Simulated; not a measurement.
# ScGa7N8: band edges up the ladder

Aim: the gap, band edges and levels at named points of ScGa7N8.

Method: DFT PBEsol, scalar-relativistic, plane waves, PAW.

That is the level of the relaxation; later steps name their own.

## (1) Starting point

The structure is trigonal, space group P3m1 (No. 156). Conventional cell: a = 6.483 Å, b = 6.483 Å, c = 5.266 Å, α = 90.00°, β = 90.00°, γ = 120.00°. Sc (site symmetry 3m) has 4 N at 1.97 to 1.98 Å as nearest neighbours. Ga (site symmetry m) has 4 N at 1.97 to 1.98 Å as nearest neighbours. Ga (site symmetry 3m) is surrounded by 4 N at 1.97 to 1.98 Å. N (site symmetry 3m) has 1 Sc at 1.97 Å and 3 Ga at 1.98 Å as nearest neighbours. Around N (site symmetry m) lie 4 Ga at 1.97 to 1.98 Å. N (site symmetry m) is surrounded by 3 Ga at 1.97 to 1.98 Å and 1 Sc at 1.98 Å. N (site symmetry 3m) is surrounded by 4 Ga at 1.97 to 1.98 Å.

Structure file:

```cif
data_structure
_symmetry_space_group_name_H-M 'P 1'
_symmetry_Int_Tables_number 1
_cell_length_a 5.2662
_cell_length_b 6.4833
_cell_length_c 6.4833
_cell_angle_alpha 120.000
_cell_angle_beta 90.000
_cell_angle_gamma 90.000
_cell_volume 191.70
loop_
_atom_site_label
_atom_site_type_symbol
_atom_site_fract_x
_atom_site_fract_y
_atom_site_fract_z
_atom_site_occupancy
Sc1 Sc 0.00000 0.16667 0.33333 1
Ga1 Ga 0.00000 0.16667 0.83333 1
Ga2 Ga 0.00000 0.66667 0.33333 1
Ga3 Ga 0.00000 0.66667 0.83333 1
Ga4 Ga 0.50000 0.33333 0.66667 1
Ga5 Ga 0.50000 0.33333 0.16667 1
Ga6 Ga 0.50000 0.83333 0.66667 1
Ga7 Ga 0.50000 0.83333 0.16667 1
N1 N 0.62500 0.16667 0.33333 1
N2 N 0.62500 0.16667 0.83333 1
N3 N 0.62500 0.66667 0.33333 1
N4 N 0.62500 0.66667 0.83333 1
N5 N 0.12500 0.33333 0.66667 1
N6 N 0.12500 0.33333 0.16667 1
N7 N 0.12500 0.83333 0.66667 1
N8 N 0.12500 0.83333 0.16667 1
```

## (2) Probe: one point at the start

input.yaml

```yaml
crystal:
  lattice:
    - [0.0, 0.0, -5.26617264]
    - [3.2416626, 5.61472432, 0.0]
    - [3.2416626, -5.61472432, 0.0]
  atoms:
    - { symbol: Sc, position: [0.0, 0.16666667, 0.33333333] }
    - { symbol: Ga, position: [0.0, 0.16666667, 0.83333333] }
    - { symbol: Ga, position: [0.0, 0.66666667, 0.33333333] }
    - { symbol: Ga, position: [0.0, 0.66666667, 0.83333333] }
    - { symbol: Ga, position: [0.5, 0.33333333, 0.66666667] }
    - { symbol: Ga, position: [0.5, 0.33333333, 0.16666667] }
    - { symbol: Ga, position: [0.5, 0.83333333, 0.66666667] }
    - { symbol: Ga, position: [0.5, 0.83333333, 0.16666667] }
    - { symbol: "N", position: [0.625, 0.16666667, 0.33333333] }
    - { symbol: "N", position: [0.625, 0.16666667, 0.83333333] }
    - { symbol: "N", position: [0.625, 0.66666667, 0.33333333] }
    - { symbol: "N", position: [0.625, 0.66666667, 0.83333333] }
    - { symbol: "N", position: [0.125, 0.33333333, 0.66666667] }
    - { symbol: "N", position: [0.125, 0.33333333, 0.16666667] }
    - { symbol: "N", position: [0.125, 0.83333333, 0.66666667] }
    - { symbol: "N", position: [0.125, 0.83333333, 0.16666667] }
basis:
  ecutwfc: 420
kpoints:
  mp_grid: { grid: [4, 3, 3] }
hamiltonian:
  xc: pbesol
scf:
  occupations: { method: gaussian, width: 0.1 }
output:
  forces: true
  stress: true
  eigenvalues: true
```

On the command line:

```bash
$ dft run input.yaml --threads 4 --pin off --max-ram 10240MiB --backend cpu --events-out ev --progress --plain --runs-dir out
```

The log of the run:

```text
[... 39 lines left out ...]
SCF 1 converged in 9 iterations: F = -31352.367986 eV  dr2 = 1.08e-8
SCF converged after 9 iterations
Free energy (F): -31352.367986 eV
Harris-Foulkes:  -31352.367986 eV  (|F-HF|=4.15e-10)
Internal energy: -31352.367986 eV  (E = F + TS)
E sigma→0 (E₀):  -31352.367986 eV
Fermi energy:    9.884119 eV
--- Per-component energies (eV) ---
  E_band       = -236.181997
  E_kinetic    = 2115.599833
  E_local      = -14891.803809  (includes V_loc(G=0)·N_el)
  E_nonlocal   = 3457.417113
  E_hartree    = 6710.682995
  E_xc         = -1055.106241
  E_vxc        = -1139.678891  (∫ρ·V_xc dr)
  E_paw        = -15588.331517  (= ΣΔE_a)
  E_vpaw       = -3199.083020  (= ΣTr[D̂ρ^β])
  E_aug_tail   = 0.000518  (compensation charges beyond the density's cutoff)
  E_ewald      = -12107.221538
  E_core_change = 6.394660  (= ΣΔE_core)
  E_smearing   = -0.000000  (= −TS)
  E_closure    = -0.000000  (closes the sum)
  Σ components = -31352.367986   (vs F -31352.367986, Δ=0.00e0)
--- Forces (eV/Å), atoms counted from 1 ---
  atom   1  Sc    -0.00000000     0.00000000    -0.47179732
  atom   2  Ga     0.20946803     0.12093643    -0.25912455
  atom   3  Ga    -0.20946803     0.12093643    -0.25912455
  atom   4  Ga    -0.00000000    -0.24187285    -0.25912455
  atom   5  Ga     0.16701917    -0.09642856     0.06378062
  atom   6  Ga     0.00000000     0.19285713     0.06378062
  atom   7  Ga    -0.00000000    -0.00000000    -0.12474591
  atom   8  Ga    -0.16701917    -0.09642856     0.06378062
  atom   9  N      0.00000000     0.00000000     2.18478290
  atom  10  N     -0.04494982    -0.02595179     0.08725549
  atom  11  N      0.04494982    -0.02595179     0.08725549
  atom  12  N      0.00000000     0.05190358     0.08725549
  atom  13  N      1.58972371    -0.91782741    -0.45680835
  atom  14  N     -0.00000000     1.83565482    -0.45680835
  atom  15  N      0.00000000    -0.00000000     0.10648784
  atom  16  N     -1.58972371    -0.91782741    -0.45680835
  max |Σ_I F_I| component: 3.71e-5 eV/Å
--- Stress (GPa, compression-positive) ---
       -3.196442      -0.000000      -0.000000
       -0.000000      -3.196442      -0.000000
       -0.000000      -0.000000      -2.641030
  P = ⅓ Tr σ = -3.0113 GPa (-30.113 kbar)
--- Band table (eV; the first three rows and the last of 10) ---
  k-point 0: bands = ["-37.3445", "-16.3493", "-16.3438", "-16.3438", "-6.2909", "-5.6807", "-5.6807", "-5.6778", "-5.4793", "-5.2926", "-5.2615", "-5.2615", "-4.3412", "-4.3336", "-4.3336", "-4.2958", "-4.2958", "-4.2879", "-4.2667", "-4.2667", "-4.2499", "-4.2182", "-4.2182", "-4.1879", "-4.1879", "-4.1695", "-4.1468", "-4.1468", "-4.1458", "-4.1257", "-4.1190", "-4.1190", "-4.0965", "-4.0965", "-4.0647", "-4.0647", "-4.0566", "-4.0293", "-4.0293", "-4.0262", "-2.9021", "-2.9021", "-2.8999", "-2.5807", "-2.3436", "-2.2295", "-2.2295", "2.5161", "2.7996", "2.7996", "3.3155", "3.9421", "3.9421", "5.1235", "5.1235", "5.3085", "6.4131", "6.4914", "6.6878", "6.6878", "7.0471", "7.0471", "7.5176", "8.0081", "8.0081", "8.1457", "8.1457", "8.1982", "8.7046", "8.8759", "8.8759", "10.8889", "13.1023", "13.1393", "13.1393", "13.6466", "14.1545", "14.1545", "14.2082", "14.3487", "14.3487", "15.5490"]
  k-point 1: bands = ["-37.3445", "-16.3493", "-16.3450", "-16.3442", "-6.0946", "-5.7622", "-5.6742", "-5.6483", "-5.4564", "-5.2831", "-5.2726", "-5.2531", "-4.3193", "-4.3187", "-4.3031", "-4.2953", "-4.2702", "-4.2633", "-4.2562", "-4.2461", "-4.2218", "-4.2111", "-4.1994", "-4.1850", "-4.1750", "-4.1654", "-4.1591", "-4.1587", "-4.1444", "-4.1433", "-4.1339", "-4.1303", "-4.1110", "-4.1042", "-4.0909", "-4.0809", "-4.0765", "-4.0523", "-4.0452", "-4.0308", "-3.6224", "-3.0007", "-2.9721", "-2.5117", "-2.2074", "-2.1511", "-2.1133", "2.8001", "3.2188", "3.2798", "3.8300", "4.0721", "4.5143", "4.8624", "5.0444", "5.4891", "5.8114", "5.9044", "6.0755", "6.7374", "6.9209", "7.0300", "7.3513", "7.4493", "7.5553", "7.8536", "7.8855", "8.1177", "8.3598", "8.5910", "8.7232", "12.3123", "13.3996", "13.7080", "13.9224", "13.9995", "14.3644", "14.4166", "14.5457", "15.0849", "15.2410", "15.7062"]
  k-point 2: bands = ["-37.3445", "-16.3493", "-16.3453", "-16.3448", "-5.9310", "-5.8250", "-5.7022", "-5.6358", "-5.4421", "-5.2815", "-5.2767", "-5.2514", "-4.3271", "-4.3057", "-4.2959", "-4.2859", "-4.2662", "-4.2542", "-4.2516", "-4.2222", "-4.2076", "-4.2038", "-4.1963", "-4.1893", "-4.1748", "-4.1686", "-4.1598", "-4.1515", "-4.1444", "-4.1372", "-4.1272", "-4.1187", "-4.1086", "-4.1035", "-4.0994", "-4.0913", "-4.0680", "-4.0613", "-4.0433", "-3.9046", "-3.8440", "-3.6922", "-2.4194", "-2.3520", "-2.2937", "-2.2849", "-2.1519", "3.1905", "3.1958", "3.7937", "3.8086", "4.2126", "4.8394", "5.0495", "5.1824", "5.3283", "5.4782", "5.5527", "6.1674", "6.3278", "6.6816", "6.7132", "6.7505", "7.2280", "7.8770", "7.9478", "8.0506", "8.1383", "8.3173", "8.3592", "8.3656", "13.0954", "13.6225", "13.9211", "13.9717", "14.1012", "14.6051", "14.7015", "14.7652", "15.6492", "15.6648", "15.8563"]
  k-point 9: bands = ["-37.3445", "-16.3563", "-16.3446", "-16.3442", "-5.7189", "-5.7171", "-5.6934", "-5.6306", "-5.3574", "-5.2535", "-5.2283", "-5.2120", "-4.2755", "-4.2749", "-4.2717", "-4.2669", "-4.2616", "-4.2564", "-4.2483", "-4.2472", "-4.2456", "-4.2426", "-4.2343", "-4.2268", "-4.2138", "-4.1728", "-4.1619", "-4.1579", "-4.1494", "-4.1392", "-4.1200", "-4.1196", "-4.1145", "-4.1046", "-4.0919", "-4.0828", "-4.0772", "-4.0764", "-4.0630", "-3.4238", "-3.3601", "-3.3356", "-3.3291", "-3.3031", "-2.8805", "-2.3496", "-2.2677", "3.0662", "3.4676", "4.0671", "4.1175", "4.1767", "4.3253", "4.3594", "5.0197", "5.7400", "6.1448", "6.8355", "6.8810", "6.9706", "7.0663", "7.1260", "7.1908", "7.2849", "7.3102", "7.5471", "7.6002", "7.6666", "8.0184", "8.3738", "8.4540", "13.6606", "13.8015", "13.8521", "14.0535", "14.1393", "14.4940", "14.6606", "14.7913", "15.2726", "15.4128", "15.4239"]
```

It took 13 s on 4 threads of AMD EPYC (Zen 3), shared host; peak memory 0.69 GiB.

Read-out: pressure -3.0 GPa, largest force 2.18 eV/Å, gap on this mesh 2.01 eV. With stress or forces this large, a rough relaxation on a coarse mesh goes ahead of the careful one.

[end of part 1 of 4]
